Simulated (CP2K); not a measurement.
# GeSiH4F (SMILES F[SiH][GeH3]) at PM3

Aim: the vertical electron affinity of GeSiH4F at PM3, from 2 runs. 

The results are computed with CP2K 2026.2.

4 further runs of the same task are left out: 1 that didn't finish, 3 set aside as unsound or not needed. Runs told in other sessions of the task aren't counted.

## Step 1: Starting point

GeSiH4F has 7 atoms, charge 0, and is taken as a doublet. As SMILES, `F[SiH][GeH3]`. The coordinates come from a PBE0-D4/def2-TZVP relaxation.

Bond lengths: F1–Si2 1.610 Å, Si2–Ge3 2.386 Å, Si2–H4 1.494 Å, Ge3–H5 1.538 Å, Ge3–H6 1.535 Å, Ge3–H7 1.540 Å. Angles: F1–Si2–Ge3 110.1°, F1–Si2–H4 106.6°, Ge3–Si2–H4 113.1°, Si2–Ge3–H5 107.6°, Si2–Ge3–H6 109.9°, Si2–Ge3–H7 112.2°, H5–Ge3–H6 109.0°, H5–Ge3–H7 109.1°, H6–Ge3–H7 109.0°.

## Step 2: The energy at PM3

molecule.inp reads:

```
&GLOBAL
 PROJECT_NAME molecule
 RUN_TYPE ENERGY
 PRINT_LEVEL MEDIUM
&END GLOBAL
&FORCE_EVAL
 METHOD Quickstep
 &DFT
  MULTIPLICITY 2
  UNRESTRICTED_KOHN_SHAM T
  &QS
   METHOD PM3
   EPS_DEFAULT 1.0E-10
   &SE
    &COULOMB
     CUTOFF [angstrom] 50
     RC_RANGE [angstrom] 0
    &END COULOMB
    &EXCHANGE
     CUTOFF [angstrom] 50
     RC_RANGE [angstrom] 0
    &END EXCHANGE
   &END SE
  &END QS
  &POISSON
   PERIODIC NONE
   POISSON_SOLVER ANALYTIC
  &END POISSON
  &SCF
   SCF_GUESS ATOMIC
   EPS_SCF 1.0E-06
   MAX_SCF 30
   &OT
    MINIMIZER CG
    PRECONDITIONER FULL_ALL
   &END OT
   &OUTER_SCF
    EPS_SCF 1.0E-06
    MAX_SCF 8
   &END OUTER_SCF
  &END SCF
  &PRINT
   &MOMENTS
    PERIODIC F
    REFERENCE COM
    MAX_MOMENT 1
   &END MOMENTS
   &MO_CUBES
    NLUMO 5
    NHOMO -1
    WRITE_CUBE F
   &END MO_CUBES
   &HIRSHFELD OFF
   &END HIRSHFELD
  &END PRINT
 &END DFT
 &SUBSYS
  &CELL
   ABC 18.7 20.1 18.9
   PERIODIC NONE
  &END CELL
  &COORD
   SCALED T
   F    0.43105080   0.41638806   0.57739418
   Si   0.42825936   0.44907960   0.49967460
   Ge   0.49318984   0.55126368   0.49850000
   H    0.45793850   0.39842289   0.44981746
   H    0.49083155   0.57871642   0.42260582
   H    0.45763904   0.60157711   0.54848413
   H    0.57174064   0.54191542   0.52082804
  &END COORD
 &END SUBSYS
&END FORCE_EVAL
```

The run is started by

```bash
$ OMP_NUM_THREADS=1 cp2k.psmp -i molecule.inp -o molecule.out
```

The log of the run:

```text
CP2K| version string:                                       CP2K version 2026.2
[...]
 GLOBAL| Method name                                                        CP2K
[...]
 GLOBAL| Run type                                                         ENERGY
[...]
                             - Atoms:                                          7
[...]
                             - Spherical basis functions:                     16
[...]
 Number of electrons:                                                         10
[...]
     1 OT CG       0.15E+00    0.0     0.24574175       -21.5146017428 -2.15E+01
[...]
    11 OT CG       0.10E+01    0.0     0.00000098       -24.3132720930 -8.04E-10
  *** SCF run converged in    11 steps ***
  Core-core repulsion energy [eV]:                            624.64121299797637
  Core Hamiltonian energy [eV]:                             -1086.40961352381441
  Two-electron integral energy [eV]:                         -399.65875840990907
  Electronic energy [eV]:                                   -1286.23899272876906
  Total energy [eV]:                                         -661.59777973079269
  Atomic reference energy [eV]:                               660.05216289250825
  Heat of formation [kcal/mol]:                               -35.64277385301878
[...]
 SE_DIPOLE| Moment [Debye]          0.51556034       0.86796896       0.69167890
 SE_DIPOLE| Derivative [a.u.]       0.00000000       0.00000000       0.00000000
 *** WARNING in qs_scf_post_se.F:140 :: Printing of MO cube files not ***
 *** implemented for Semi-Empirical method.                           ***
 ENERGY| Total FORCE_EVAL ( QS ) energy [hartree]            -24.313272092973239
[...]
```

Wall time 1.1 s (1 thread of Arm Neoverse V1, shared host).

## Step 3: The singlet anion at the same level

gas.inp reads:

```
&GLOBAL
   PROJECT_NAME gas
   RUN_TYPE ENERGY
   PRINT_LEVEL MEDIUM
&END GLOBAL

&FORCE_EVAL
   METHOD QUICKSTEP
   &DFT
      CHARGE -1
      &QS
         METHOD PM3
         EPS_DEFAULT 1.0E-10
         &SE
            &COULOMB
               CUTOFF [angstrom] 50
               RC_RANGE [angstrom] 0
            &END COULOMB
            &EXCHANGE
               CUTOFF [angstrom] 50
               RC_RANGE [angstrom] 0
            &END EXCHANGE
         &END SE
      &END QS
      &POISSON
         PERIODIC NONE
         POISSON_SOLVER ANALYTIC
      &END POISSON
      &SCF
         SCF_GUESS ATOMIC
         EPS_SCF 1.0E-06
         MAX_SCF 30
         &OT
            MINIMIZER CG
            PRECONDITIONER FULL_ALL
         &END OT
         &OUTER_SCF
            EPS_SCF 1.0E-06
            MAX_SCF 8
         &END OUTER_SCF
      &END SCF
      ! extra output
      &PRINT
         &MOMENTS
            PERIODIC F
            REFERENCE COM
            MAX_MOMENT 1
         &END MOMENTS
         &MO_CUBES
            NLUMO 5
            NHOMO -1
            WRITE_CUBE F
         &END MO_CUBES
         &HIRSHFELD OFF
         &END HIRSHFELD
      &END PRINT
   &END DFT
   &SUBSYS
      &CELL
         ABC 18.7 20.1 18.9
         PERIODIC NONE
      &END CELL
      &COORD
         SCALED T
         F    0.43105080   0.41638806   0.57739418
         Si   0.42825936   0.44907960   0.49967460
         Ge   0.49318984   0.55126368   0.49850000
         H    0.45793850   0.39842289   0.44981746
         H    0.49083155   0.57871642   0.42260582
         H    0.45763904   0.60157711   0.54848413
         H    0.57174064   0.54191542   0.52082804
      &END COORD
   &END SUBSYS
&END FORCE_EVAL
```

The run is started by

```bash
$ OMP_NUM_THREADS=1 cp2k.psmp -i gas.inp -o gas.out
```

The log of the run:

```text
CP2K| version string:                                       CP2K version 2026.2
[...]
 GLOBAL| Method name                                                        CP2K
[...]
 GLOBAL| Run type                                                         ENERGY
[...]
                             - Atoms:                                          7
[...]
                             - Spherical basis functions:                     16
[...]
 Number of electrons:                                                         20
[...]
     1 OT CG       0.15E+00    0.0     0.44005965       -21.5767705221 -2.16E+01
[...]
     8 OT CG       0.38E+00    0.0     0.00000036       -24.4030320107 -4.14E-11
  *** SCF run converged in     8 steps ***
  Core-core repulsion energy [eV]:                            624.64121299797637
  Core Hamiltonian energy [eV]:                             -1111.62805661223638
  Two-electron integral energy [eV]:                         -354.10685538411849
  Electronic energy [eV]:                                   -1288.68148430429551
  Total energy [eV]:                                         -664.04027130631937
  Atomic reference energy [eV]:                               660.05216289250825
  Heat of formation [kcal/mol]:                               -91.96797212209708
[...]
 SE_DIPOLE| Moment [Debye]         -3.36745831      -1.21215670      -0.79347035
 SE_DIPOLE| Derivative [a.u.]       0.00000000       0.00000000       0.00000000
 *** WARNING in qs_scf_post_se.F:140 :: Printing of MO cube files not ***
 *** implemented for Semi-Empirical method.                           ***
 ENERGY| Total FORCE_EVAL ( QS ) energy [hartree]            -24.403032010675410
[...]
```

It took 0.62 s on 1 thread of Arm Neoverse V1, shared host.

## Step 4: Summary of results

At PM3:

| quantity | value |
| --- | --- |
| doublet GeSiH4F: total energy | -24.31327 Eh |
| doublet GeSiH4F: dipole moment | 1.22 D |
| doublet GeSiH4F: heat of formation | -35.6 kcal/mol |
| singlet anion: total energy | -24.40303 Eh |
| singlet anion: heat of formation | -92.0 kcal/mol |
| vertical electron affinity (to the singlet anion) | 2.442 eV |

**Reading.** At fixed nuclei the extra electron is bound by 2.44 eV (56 kcal/mol). A minimal valence basis can't be trusted even for the sign of an electron affinity.
